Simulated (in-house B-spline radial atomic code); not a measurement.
**Hs⁵²⁺: excited configurations in jj coupling**

How much energy does it take to promote electrons of Hs⁵²⁺ to other shells? Each configuration is solved by itself and compared with the reference.

Method: Dirac-Hartree-Fock, average of configuration, Fermi nucleus, basis-set limit. Code: in-house B-spline radial atomic code version 1.

## 1. What is computed

* element: hassium (Z = 108)
* charge: +52
* electrons: 56
* configuration: 1s2 2s2 2p6 3s2 3p6 3d10 4s2 4p6 4d10 4f-6 4f+4
* Hamiltonian: Dirac-Coulomb
* nucleus: Fermi, rms radius 5.967 fm

In configurations, a minus sign after the shell means j = l − 1/2 and a plus sign j = l + 1/2; the count of electrons follows.

The configuration is taken from the isoelectronic series, and need not be the lowest at this charge.

Settings, as recorded:

```ini
Z = 108
electrons = 56.0
configuration = 1s2 2s2 2p6 3s2 3p6 3d10 4s2 4p6 4d10 4f-6 4f+4
hamiltonian = dirac
method = hf
spin_polarised = False
nucleus = fermi
rms_radius = 5.966643181944908
mass_number = 269
atomic_mass = 269.133649
speed_of_light = 137.035999084
```

From the earlier run of the reference: total energy -41088.387744 hartree. Levels, eight at most:

| orbital | occupation | energy (eV) | <r> (bohr) |
| --- | --- | --- | --- |
| 3d5/2 | 6 | -7917.57 | 0.1149 |
| 4s1/2 | 2 | -4809.48 | 0.2393 |
| 4p1/2 | 2 | -4584.24 | 0.2347 |
| 4p3/2 | 4 | -3927.77 | 0.2707 |
| 4d3/2 | 4 | -3583.15 | 0.2602 |
| 4d5/2 | 6 | -3456.99 | 0.2703 |
| 4f5/2 | 6 | -3026.49 | 0.2457 |
| 4f7/2 | 4 | -2987.27 | 0.2502 |

## 2. Run with 1s2 2s2 2p6 3s2 3p6 3d10 4s2 4p6 4d-4 4d+5 4f-4 4f+6 6f+1

The settings differ from step 1 so:

```diff
@@ -2,3 +2,3 @@
 electrons = 56.0
-configuration = 1s2 2s2 2p6 3s2 3p6 3d10 4s2 4p6 4d10 4f-6 4f+4
+configuration = 1s2 2s2 2p6 3s2 3p6 3d10 4s2 4p6 4d-4 4d+5 4f-4 4f+6 6f+1
 hamiltonian = dirac
```

Results of the run (chosen fields of its result record, rounded):

```text
{
  "status": "converged",
  "iterations": 8,
  "energy [hartree]": {"total": -41002.5470232, "kinetic": 56793.6936264, "nuclear": -106673.495993, "coulomb": 9398.76727426, "exact_exchange": -521.511931269},
  "breit [hartree]": {"gaunt": 75.0668, "retardation": -7.600736, "frequency_dependence": -2.151367},
  "qed [hartree]": {"self_energy": 71.27727, "uehling": -23.66049, "wichmann_kroll": 1.461693},
  "recoil [hartree]": 0.04338957,
  "total_with_corrections [hartree]": -40888.1104651,
  "orbitals [hartree, bohr; first row names the columns]": [
    ["name", "occ", "eps", "<r>"],
    ["1s1/2", 2.0, -6501.8069, 0.010518],
    ["2s1/2", 2.0, -1376.6154, 0.043158],
    ["2p1/2", 2.0, -1338.6069, 0.033907],
    ["2p3/2", 4.0, -1013.3825, 0.04653],
    ["3s1/2", 2.0, -431.2694, 0.11338],
    ["3p1/2", 2.0, -413.58905, 0.10526],
    ["3p3/2", 4.0, -334.30219, 0.12729],
    ["3d3/2", 4.0, -307.49953, 0.10876],
    ["3d5/2", 6.0, -293.36405, 0.11503],
    ["4s1/2", 2.0, -178.40126, 0.23871],
    ["4p1/2", 2.0, -170.01561, 0.23411],
    ["4p3/2", 4.0, -145.85673, 0.26981],
    ["4d3/2", 4.0, -132.99592, 0.25939],
    ["4d5/2", 5.0, -128.84658, 0.26883],
    ["4f5/2", 4.0, -112.81301, 0.24445],
    ["4f7/2", 6.0, -111.48328, 0.24867],
    ["6f7/2", 1.0, -43.966196, 0.79254]
  ],
  "sum_r [bohr^k]": {"-1": 988.3233, "1": 10.10186, "2": 3.011266},
  "energy_minus_base [hartree]": 85.840721,
  "energy_minus_base_with_corrections [hartree]": 85.6649487
}
```

Wall time 0.79 s (1 thread, shared host).

energy_minus_base is the energy less that of the reference run.

Radial density 4πr²n(r) and radial functions P(r) = rR(r):

| r (bohr) | 4πr²n | 4d5/2 | 4f7/2 | 6f7/2 |
| --- | --- | --- | --- | --- |
| 0.00117 | 68.37 | 0.0001 | 0.0000 | 0.0000 |
| 0.00176 | 100.5 | 0.0004 | 0.0000 | 0.0000 |
| 0.00265 | 138.2 | 0.0012 | 0.0000 | 0.0000 |
| 0.00398 | 172.2 | 0.0037 | 0.0000 | 0.0000 |
| 0.00600 | 188.3 | 0.0113 | 0.0001 | 0.0001 |
| 0.00903 | 177.0 | 0.0332 | 0.0006 | 0.0004 |
| 0.0136 | 158.9 | 0.0925 | 0.0029 | 0.0017 |
| 0.0205 | 178.0 | 0.2384 | 0.0121 | 0.0073 |
| 0.0308 | 214.7 | 0.5402 | 0.0467 | 0.0278 |
| 0.0464 | 190.2 | 1.0167 | 0.1618 | 0.0951 |
| 0.0698 | 185.2 | 1.3859 | 0.4737 | 0.2702 |
| 0.105 | 206.6 | 0.9224 | 1.1054 | 0.5835 |
| 0.158 | 132.7 | -0.7477 | 1.8901 | 0.7860 |
| 0.238 | 138.5 | -2.1518 | 2.1081 | 0.2294 |
| 0.359 | 54.10 | -1.5658 | 1.2930 | -0.8863 |
| 0.540 | 2.734 | -0.3689 | 0.3337 | -0.2450 |
| 0.813 | 1.932 | -0.0188 | 0.0228 | 1.3868 |
| 1.22 | 0.3600 | -0.0001 | 0.0003 | 0.5998 |
| 1.84 | 0.0006361 | 0.0000 | 0.0000 | 0.0252 |
| 2.77 | 1.991e-09 | 0.0000 | 0.0000 | 0.0000 |

Clear maxima of the radial density (full grid of the record): 0.0060, 0.031, 0.086, 0.24, 0.81 bohr.

X-ray form factor of the spherical density:

| sinθ/λ (1/Å) | f (electrons) |
| --- | --- |
| 0 | 56.000 |
| 0.1 | 55.780 |
| 0.2 | 55.135 |
| 0.3 | 54.114 |
| 0.4 | 52.782 |
| 0.6 | 49.447 |
| 0.8 | 45.554 |
| 1 | 41.340 |
| 1.4 | 32.761 |
| 1.8 | 25.475 |
| 2.5 | 17.731 |
| 4 | 11.483 |
| 6 | 6.797 |

## 3. Run with 1s2 2s2 2p6 3s2 3p6 3d10 4s2 4p6 4d10 4f-4 4f+6

The settings differ from step 2 so:

```diff
@@ -2,3 +2,3 @@
 electrons = 56.0
-configuration = 1s2 2s2 2p6 3s2 3p6 3d10 4s2 4p6 4d-4 4d+5 4f-4 4f+6 6f+1
+configuration = 1s2 2s2 2p6 3s2 3p6 3d10 4s2 4p6 4d10 4f-4 4f+6
 hamiltonian = dirac
```

Main fields:

```text
{
  "status": "converged",
  "iterations": 8,
  "energy [hartree]": {"total": -41085.7709076, "kinetic": 56875.4658216, "nuclear": -106943.982861, "coulomb": 9511.28125947, "exact_exchange": -528.53512804},
  "breit [hartree]": {"gaunt": 75.20007, "retardation": -7.622215, "frequency_dependence": -2.152698},
  "qed [hartree]": {"self_energy": 71.27509, "uehling": -23.65737, "wichmann_kroll": 1.461501},
  "recoil [hartree]": 0.04339248,
  "total_with_corrections [hartree]": -40971.2231404,
  "orbitals [hartree, bohr; first row names the columns]": [
    ["name", "occ", "eps", "<r>"],
    ["1s1/2", 2.0, -6499.2688, 0.010518],
    ["2s1/2", 2.0, -1374.1401, 0.043162],
    ["2p1/2", 2.0, -1336.0791, 0.033909],
    ["2p3/2", 4.0, -1010.9506, 0.046537],
    ["3s1/2", 2.0, -429.1309, 0.11342],
    ["3p1/2", 2.0, -411.4112, 0.10531],
    ["3p3/2", 4.0, -332.21815, 0.12738],
    ["3d3/2", 4.0, -305.31792, 0.10884],
    ["3d5/2", 6.0, -291.26124, 0.11499],
    ["4s1/2", 2.0, -176.79406, 0.23922],
    ["4p1/2", 2.0, -168.32042, 0.23465],
    ["4p3/2", 4.0, -144.45966, 0.27057],
    ["4d3/2", 4.0, -131.38654, 0.26038],
    ["4d5/2", 6.0, -127.29229, 0.27001],
    ["4f5/2", 4.0, -111.14119, 0.24569],
    ["4f7/2", 6.0, -109.91971, 0.25006]
  ],
  "sum_r [bohr^k]": {"-1": 990.8278, "1": 9.608298, "2": 2.399614},
  "energy_minus_base [hartree]": 2.61683666,
  "energy_minus_base_with_corrections [hartree]": 2.55227352
}
```

Run time: 0.66 s. Hardware: 1 thread, shared host.

## 4. 1s2 2s2 2p6 3s2 3p6 3d10 4s2 4p6 4d10 4f-5 4f+5

The settings differ from step 3 so:

```diff
@@ -2,3 +2,3 @@
 electrons = 56.0
-configuration = 1s2 2s2 2p6 3s2 3p6 3d10 4s2 4p6 4d10 4f-4 4f+6
+configuration = 1s2 2s2 2p6 3s2 3p6 3d10 4s2 4p6 4d10 4f-5 4f+5
 hamiltonian = dirac
```

Main fields:

```text
{
  "status": "converged",
  "iterations": 8,
  "energy [hartree]": {"total": -41087.0247008, "kinetic": 56878.9904914, "nuclear": -106951.043912, "coulomb": 9513.95487522, "exact_exchange": -528.926155655},
  "breit [hartree]": {"gaunt": 75.23153, "retardation": -7.622247, "frequency_dependence": -2.151979},
  "qed [hartree]": {"self_energy": 71.27061, "uehling": -23.65721, "wichmann_kroll": 1.461491},
  "recoil [hartree]": 0.04338924,
  "total_with_corrections [hartree]": -40972.4491206,
  "orbitals [hartree, bohr; first row names the columns]": [
    ["name", "occ", "eps", "<r>"],
    ["1s1/2", 2.0, -6499.2016, 0.010518],
    ["2s1/2", 2.0, -1374.07, 0.043162],
    ["2p1/2", 2.0, -1336.0112, 0.033909],
    ["2p3/2", 4.0, -1010.878, 0.046537],
    ["3s1/2", 2.0, -429.07305, 0.11343],
    ["3p1/2", 2.0, -411.41105, 0.10533],
    ["3p3/2", 4.0, -332.12358, 0.12737],
    ["3d3/2", 4.0, -305.38432, 0.1089],
    ["3d5/2", 6.0, -291.11399, 0.11496],
    ["4s1/2", 2.0, -176.77002, 0.23924],
    ["4p1/2", 2.0, -168.39465, 0.23465],
    ["4p3/2", 4.0, -144.40177, 0.27062],
    ["4d3/2", 4.0, -131.53283, 0.2603],
    ["4d5/2", 6.0, -127.16756, 0.27013],
    ["4f5/2", 5.0, -111.18185, 0.24569],
    ["4f7/2", 5.0, -109.85048, 0.25015]
  ],
  "sum_r [bohr^k]": {"-1": 990.8931, "1": 9.605132, "2": 2.397976},
  "energy_minus_base [hartree]": 1.36304343,
  "energy_minus_base_with_corrections [hartree]": 1.32629332
}
```

Wall time 0.6 s (1 thread, shared host).

## 5. Configuration 1s2 2s2 2p6 3s2 3p6 3d10 4s2 4p6 4d10 4f-2 4f+8

The settings differ from step 4 so:

```diff
@@ -2,3 +2,3 @@
 electrons = 56.0
-configuration = 1s2 2s2 2p6 3s2 3p6 3d10 4s2 4p6 4d10 4f-5 4f+5
+configuration = 1s2 2s2 2p6 3s2 3p6 3d10 4s2 4p6 4d10 4f-2 4f+8
 hamiltonian = dirac
```

Main fields:

```text
{
  "status": "converged",
  "iterations": 8,
  "energy [hartree]": {"total": -41083.5913291, "kinetic": 56868.7356074, "nuclear": -106930.391782, "coulomb": 9509.91774386, "exact_exchange": -531.852898093},
  "breit [hartree]": {"gaunt": 75.16409, "retardation": -7.622189, "frequency_dependence": -2.154148},
  "qed [hartree]": {"self_energy": 71.28402, "uehling": -23.65768, "wichmann_kroll": 1.461521},
  "recoil [hartree]": 0.04339886,
  "total_with_corrections [hartree]": -40969.0723171,
  "orbitals [hartree, bohr; first row names the columns]": [
    ["name", "occ", "eps", "<r>"],
    ["1s1/2", 2.0, -6499.3982, 0.010518],
    ["2s1/2", 2.0, -1374.2752, 0.043162],
    ["2p1/2", 2.0, -1336.2096, 0.033909],
    ["2p3/2", 4.0, -1011.0906, 0.046538],
    ["3s1/2", 2.0, -429.24151, 0.11341],
    ["3p1/2", 2.0, -411.40628, 0.10527],
    ["3p3/2", 4.0, -332.40257, 0.12739],
    ["3d3/2", 4.0, -305.18021, 0.10873],
    ["3d5/2", 6.0, -291.55116, 0.11505],
    ["4s1/2", 2.0, -176.83924, 0.23918],
    ["4p1/2", 2.0, -168.16894, 0.23465],
    ["4p3/2", 4.0, -144.57303, 0.27046],
    ["4d3/2", 4.0, -131.09108, 0.26056],
    ["4d5/2", 6.0, -127.53919, 0.26976],
    ["4f5/2", 2.0, -111.05687, 0.24569],
    ["4f7/2", 8.0, -110.05536, 0.24988]
  ],
  "sum_r [bohr^k]": {"-1": 990.7019, "1": 9.61422, "2": 2.40263},
  "energy_minus_base [hartree]": 4.7964151,
  "energy_minus_base_with_corrections [hartree]": 4.70309674
}
```

Run time: 0.48 s. Hardware: 1 thread, shared host.

## 6. Energies above the reference

| net move | configuration | energy above the reference (eV) | with Breit, QED, recoil (eV) | largest <r> (bohr) |
| --- | --- | --- | --- | --- |
| 4f5/2 → 4f7/2 | 1s2 2s2 2p6 3s2 3p6 3d10 4s2 4p6 4d10 4f-5 4f+5 | 37.090 | 36.090 | 0.271 |
| 2×4f5/2 → 2×4f7/2 | 1s2 2s2 2p6 3s2 3p6 3d10 4s2 4p6 4d10 4f-4 4f+6 | 71.208 | 69.451 | 0.271 |
| 4×4f5/2 → 4×4f7/2 | 1s2 2s2 2p6 3s2 3p6 3d10 4s2 4p6 4d10 4f-2 4f+8 | 130.52 | 127.98 | 0.270 |
| 4d5/2, 2×4f5/2 → 2×4f7/2, 6f7/2 | 1s2 2s2 2p6 3s2 3p6 3d10 4s2 4p6 4d-4 4d+5 4f-4 4f+6 6f+1 | 2335.85 | 2331.06 | 0.793 |

**Reading.** At the bottom stands 4f5/2 → 4f7/2 (37.090 eV), at the top 4d5/2, 2×4f5/2 → 2×4f7/2, 6f7/2 (2335.85 eV). Two partly filled shells share a symmetry and can mix in the average, which may lower the energy, for: 4d5/2, 2×4f5/2 → 2×4f7/2, 6f7/2. These are averages over configurations, without correlation, not spectroscopic levels.
